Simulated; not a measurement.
# Sb2TeO2: what a guessed cell relaxes into, part 2 of 2

Where does this trial cell of Sb2TeO2 go when cell and atoms are let free?

DFT PBE, scalar-relativistic, plane waves, PAW. The steps go on from the part before.

## 4. Coarse relaxation, continued

The end of the coarse run is made exact in the group found at a tolerance of 0.06 Å and reduced to its primitive cell.

The input, input.yaml:

```yaml
crystal:
  lattice:
    - [4.0430703538, 0.0, 0.0]
    - [-2.0215351769, 3.5014016357, 0.0]
    - [0.0, 0.0, 7.1236294568]
  atoms:
    - { symbol: Sb, position: [0.6666666667, 0.3333333333, 0.6984206164] }
    - { symbol: Sb, position: [0.3333333333, 0.6666666667, 0.3015793836] }
    - { symbol: Te, position: [0.0, 0.0, 0.0] }
    - { symbol: O, position: [0.6666666667, 0.3333333333, 0.3935806847] }
    - { symbol: O, position: [0.3333333333, 0.6666666667, 0.6064193153] }
basis:
  ecutwfc: 420
kpoints:
  mp_grid: { grid: [6, 6, 4] }
hamiltonian:
  xc: pbe
scf:
  occupations: { method: gaussian, width: 0.1 }
  lower_state_search: "off"
output:
  forces: true
  stress: true
  eigenvalues: true
relax:
  adjacent_minimum: "off"
  f_tol: 0.04
  max_steps: 70
  cell: { stress_tol: 0.4 }
```

On the command line:

```
> dft run input.yaml --threads 1 --pin off --max-ram 2560MiB --backend cpu --events-out ev --progress --plain --runs-dir out
```

The program printed, cut to the lines that bear on the results:

```text
[...]
relax step   2: F+E_penalty+E_count = -21082.11412785 eV  Δ(F+E_penalty+E_count) = -1.925e-8 eV  max|allowed force component| = 1.822e-2 eV/Å  Δτ_max = 0.0000 Å  P = -0.123 GPa  Ω = 100.845 Å³  stress off target by 3.00e-1 GPa  SCF on the basis re-selected at this cell (its energy is not [...]
SCF converged after 3 iterations
Free energy (F): -21082.114128 eV
[...]
E sigma→0 (E₀):  -21082.113816 eV
Entropy (-TS):   -0.000624 eV (-0.125 meV/atom)
Fermi energy:    10.358166 eV
[...]
--- Forces (eV/Å), atoms counted from 1 ---
  atom   1  Sb     0.00000000    -0.00000000    -0.01822307
  atom   2  Sb     0.00000000     0.00000000     0.01822307
  atom   3  Te     0.00000000     0.00000000     0.00000000
  atom   4  O      0.00000000    -0.00000000    -0.00199510
  atom   5  O      0.00000000     0.00000000     0.00199510
[...]
--- Stress (GPa, compression-positive) ---
       -0.034572       0.000000      -0.000000
       -0.000000      -0.034572      -0.000000
       -0.000000       0.000000      -0.300307
  P = ⅓ Tr σ = -0.1232 GPa (-1.232 kbar)
--- Band table (eV; the first three rows and the last of 24) ---
[...]
--- Relaxed structure (1 steps of the walk, 1 accepted, 1 SCFs on fresh bases) ---
  F+E_penalty+E_count = -21082.11412785 eV   max|allowed force component| = 1.822e-2 eV/Å   (the final SCF, on the basis selected at the relaxed cell)
  cell:  # Å, volume = 100.8450 Å³
    - [4.043070353812391, 0.0, 0.0]
    - [-2.0215351769061956, 3.501401635689269, 0.0]
    - [0.0, 0.0, 7.1236294568]
  atoms:
    - { symbol: Sb, position: [0.6666666666666666, 0.33333333333333326, 0.6984206164] }
    - { symbol: Sb, position: [0.33333333333333326, 0.6666666666666665, 0.3015793836] }
    - { symbol: Te, position: [0.0, 0.0, 0.0] }
    - { symbol: O, position: [0.6666666666666666, 0.33333333333333326, 0.3935806847] }
    - { symbol: O, position: [0.33333333333333326, 0.6666666666666665, 0.6064193153] }
```

Run time: 11 s. Hardware: 1 thread of Arm Neoverse V1, shared host; peak memory 0.4 GiB.

## 5. Full relaxation

The end of the coarse run is made exact in the group found at a tolerance of 0.06 Å and reduced to its primitive cell.

input.yaml: that of step 4 with these lines changed.

```diff
@@ -14,3 +14,3 @@
 kpoints:
-  mp_grid: { grid: [6, 6, 4] }
+  mp_grid: { grid: [12, 12, 6] }
 hamiltonian:
@@ -18,4 +18,3 @@
 scf:
-  occupations: { method: gaussian, width: 0.1 }
-  lower_state_search: "off"
+  occupations: { method: gaussian, width: 0.01 }
 output:
@@ -24,6 +23,10 @@
   eigenvalues: true
+  write_density: true
+  write_potential: true
+  elf: true
+  volumetric_format: npy
 relax:
   adjacent_minimum: "off"
-  f_tol: 0.04
-  max_steps: 70
-  cell: { stress_tol: 0.4 }
+  f_tol: 0.01
+  max_steps: 80
+  cell: { stress_tol: 0.05 }
```

On the command line:

```
> dft run input.yaml --threads 1 --pin off --max-ram 2560MiB --backend cpu --events-out ev --progress --plain --runs-dir out
```

The program printed, cut to the lines that bear on the results:

```text
Warning: RAYON_NUM_THREADS=1 ignored (pool sized by the plan → 1); use --threads N
[...]
[... 5 set-up lines as earlier in the session ...]
[...]
Crystal: 5 atoms, lattice volume = 100.845 Å³
Basis set: ecut = 420 eV, 1979 PW (Γ), exchange–correlation on 60×60×96 points (8 copies of the dense FFT grid, shifted against one another)
Bands: 35, of which v1, the nominal top of the filled ones, is band 29 counted from 1 (28 counted from 0)
[... 1 set-up line as earlier in the session ...]
Space group: P-3m1 (ITA 164), of the structure as read, at distance tolerance 4.7e-5 Å
k-points: 100 of 864
[...]
        0.000000      -0.014600       0.000000
        0.000000       0.000000       0.046192
  P = ⅓ Tr σ = 0.0057 GPa (0.057 kbar)
--- Band table (eV; the first three rows and the last of 100) ---
[...]
--- Relaxed structure (3 steps of the walk, 2 accepted, 1 SCFs on fresh bases) ---
  F+E_penalty+E_count = -21082.12007242 eV   max|allowed force component| = 3.759e-3 eV/Å   (the final SCF, on the basis selected at the relaxed cell)
  cell:  # Å, volume = 100.7261 Å³
    - [4.042143892382555, 0.0, -4.927111425728551e-19]
    - [-2.0210719461912774, 3.5005992965554045, 2.4635557128642677e-19]
    - [-8.681252864214758e-19, 1.9650142206390386e-33, 7.118490042646154]
  atoms:
    - { symbol: Sb, position: [0.6666666666666666, 0.3333333333333333, 0.6982276155113127] }
    - { symbol: Sb, position: [0.3333333333333333, 0.6666666666666666, 0.30177238448868715] }
    - { symbol: Te, position: [3.0234862088622597e-35, 1.283439320727602e-35, 0.0] }
    - { symbol: O, position: [0.6666666666666666, 0.3333333333333333, 0.3931729189105105] }
    - { symbol: O, position: [0.3333333333333333, 0.6666666666666666, 0.6068270810894896] }
```

Wall time 86 s (1 thread of Arm Neoverse V1, shared host); peak memory 0.56 GiB.

Step by step:

| step | E - E(step 1) (eV/cell) | largest force component (eV/Å) | pressure (GPa) | volume (Å³) |
| --- | --- | --- | --- | --- |
| 1 | 0.0000 | 0.0293 | -0.11 | 100.85 |
| 2 | 0.0000 | 0.0682 | 0.08 | 100.71 |
| 3 | -0.0003 | 0.0038 | 0.01 | 100.73 |
| 4 | -0.0001 | 0.0038 | 0.01 | 100.73 |

Step 1 is the start. Step 4 repeats the geometry before it on a plane-wave basis chosen anew for that cell, so its energy need not be comparable with the rows above. Step 2 was tried and not accepted.

|  | before | after | change |
| --- | --- | --- | --- |
| a (Å) | 4.043 | 4.042 | 0.0 % |
| b (Å) | 4.043 | 4.042 | 0.0 % |
| c (Å) | 7.124 | 7.118 | -0.1 % |
| volume (Å³/atom) | 20.17 | 20.15 | -0.1 % |
| shortest distance (Å) | 2.172 | 2.172 | 0.0 % |
| space group (0.01 Å) | P-3m1 | P-3m1 | same |

The run keeps the 12 symmetry operations of the start, so it could not have lowered the symmetry.

Density in a lattice plane of the grid's cell (edges 4.04 and 7.12 Å, at 0.333 of the third edge), which holds Sb and O.

Ten even steps from '0' (0.03 e/Å³) to '9' (20.00 e/Å³):
```
00000000000000
00000000000000
00000000000000
00000000000000
00000000244100
00000001498300
00000000254100
00000000000000
00000000000000
00000000000000
00000000121000
00000000233100
00000000122100
00000000000000
00000000000000
00000000000000
00000000000000
00000000000000
00000000000000
00000000000000
```
Columns run along the first of these edges and rows up along the second, over one cell in 14 and 20 even steps from the bottom left corner. Atoms in the plane (fractional): Sb at (0.67, 0.70), O at (0.67, 0.39).

ELF in the same plane.

Ten even steps from '0' (0.00) to '9' (0.81):
```
77778742101125
57776532233224
34444344555543
31112345434454
31001343100244
21111342000034
22322233100143
12432223322332
12321112333321
00110015898731
11110148999973
12222269946994
23443259988984
24443226999852
34554212455311
34554210010001
35554310000002
57776531000014
77777752000135
87778752100136
```
Columns run along the first of these edges and rows up along the second, over one cell in 14 and 20 even steps from the bottom left corner. Atoms in the plane (fractional): Sb at (0.67, 0.70), O at (0.67, 0.39).

Both are smooth fields of the valence electrons: close to the nuclei they are not physical.

Maxima of ELF outside the ion cores: 0.83 in the shell around O, 0.6 Å from O; 0.66 beside Te, off the lines to its neighbours, 1.3 Å from Te; 0.64 on the Te–Sb line, 1.3 Å from Te.

## 6. The same system, input altered

input.yaml: that of step 5 with these lines changed.

```diff
@@ -2,5 +2,5 @@
   lattice:
-    - [4.0430703538, 0.0, 0.0]
-    - [-2.0215351769, 3.5014016357, 0.0]
-    - [0.0, 0.0, 7.1236294568]
+    - [2.83014925, 0.0, 0.0]
+    - [-1.41507462, 2.45098114, 0.0]
+    - [0.0, 0.0, 4.98654062]
   atoms:
@@ -19,10 +19,7 @@
   occupations: { method: gaussian, width: 0.01 }
+  max_iter: 80
 output:
   forces: true
+  eigenvalues: true
   stress: true
-  eigenvalues: true
-  write_density: true
-  write_potential: true
-  elf: true
-  volumetric_format: npy
 relax:
```

On the command line:

```
> dft run input.yaml --threads 1 --pin off --max-ram 2560MiB --backend cpu --events-out ev --progress --plain --runs-dir out
```

The program printed, cut to the lines that bear on the results:

```text
Warning: RAYON_NUM_THREADS=1 ignored (pool sized by the plan → 1); use --threads N
[...]
[... 5 set-up lines as earlier in the session ...]
[...]
Crystal: 5 atoms, lattice volume = 34.590 Å³
Basis set: ecut = 420 eV, 677 PW (Γ), exchange–correlation on 40×40×72 points (8 copies of the dense FFT grid, shifted against one another)
Bands: 35, of which v1, the nominal top of the filled ones, is band 29 counted from 1 (28 counted from 0)
[... 1 set-up line as earlier in the session ...]
Space group: P-3m1 (ITA 164), of the structure as read, at distance tolerance 3.3e-5 Å
k-points: 100 of 864
[...]
        0.000000       0.000000      -0.030885
  P = ⅓ Tr σ = 0.0030 GPa (0.030 kbar)
--- Band table (eV; the first three rows and the last of 100) ---
[...]
--- Relaxed structure (20 steps of the walk, 20 accepted, 3 SCFs on fresh bases) ---
  F+E_penalty+E_count = -21082.12007966 eV   max|allowed force component| = 2.430e-3 eV/Å   (the final SCF, on the basis selected at the relaxed cell)
  cell:  # Å, volume = 100.6829 Å³
    - [4.038893411807747, -4.119669828637742e-9, 4.48441036891212e-17]
    - [-2.0194467023361344, 3.497784299862948, -8.968820721979101e-17]
    - [7.901242117800849e-17, -1.368535279093419e-16, 7.126895008134196]
  atoms:
    - { symbol: Sb, position: [0.6666666666666666, 0.33333333333333326, 0.698253564010924] }
    - { symbol: Sb, position: [0.3333333333333333, 0.6666666666666665, 0.30174643598907575] }
    - { symbol: Te, position: [1.1997416655772162e-33, -1.021512914627884e-34, -2.652593754329659e-19] }
    - { symbol: O, position: [0.6666666666666666, 0.33333333333333326, 0.3931861667949513] }
    - { symbol: O, position: [0.3333333333333333, 0.6666666666666665, 0.6068138332050487] }
```

It took 5.3 min on 1 thread of Arm Neoverse V1, shared host; peak memory 0.54 GiB.

## 7. A look at that input

The run converged and reported no error. It gives a force component of 23.3 eV/Å at the first step, far from the sound run.

All distances are much too short, so cores begin to overlap. The shortest distance in the input is 1.52 Å, between atoms 1 (Sb) and 4 (O).

What to do: restore the intended size.

```
    run     ending  energy change  pressure (GPa)  gap (eV)  force (eV/Å)  cycles     time
 step 5  converged              0             0.0      0.25          0.00       -     86 s
altered  converged   0.0 meV/atom             0.0      0.26          0.00       -  5.3 min
```

Changing the structure hardly moves the energy: 0.0 meV/atom. The relaxation brings both starts to the same end.

## 8. Summary of results

What follows sums up all 2 parts. Changes of volume or cell count from the first structure of part 1.

```
                                                              quantity                                                                       value
                                symmetry at the end (tolerance 0.02 Å)                                                 space group P-3m1 (No. 164)
                                                     conventional cell  a = 4.042 Å, b = 4.042 Å, c = 7.118 Å, α = 90.00°, β = 90.00°, γ = 120.00°
                                                                volume                                                               20.15 Å³/atom
energy over the elements (uncorrected; H, N, O, F and Cl as molecules)                                                               -0.65 eV/atom
                                                       gap on the mesh                                                                     0.25 eV
```

What this shows: The space group P-3m1 (No. 164) is kept, and the volume per atom shrinks by 10.8 % from the first guess. A negative formation energy is needed for stability but isn't enough; other structures and compounds were not set against it here. No finished test with a distortion of lower symmetry is shown, so the end may be a saddle point. These runs have no spin-orbit coupling; with Sb, Te it would split and shift bands.
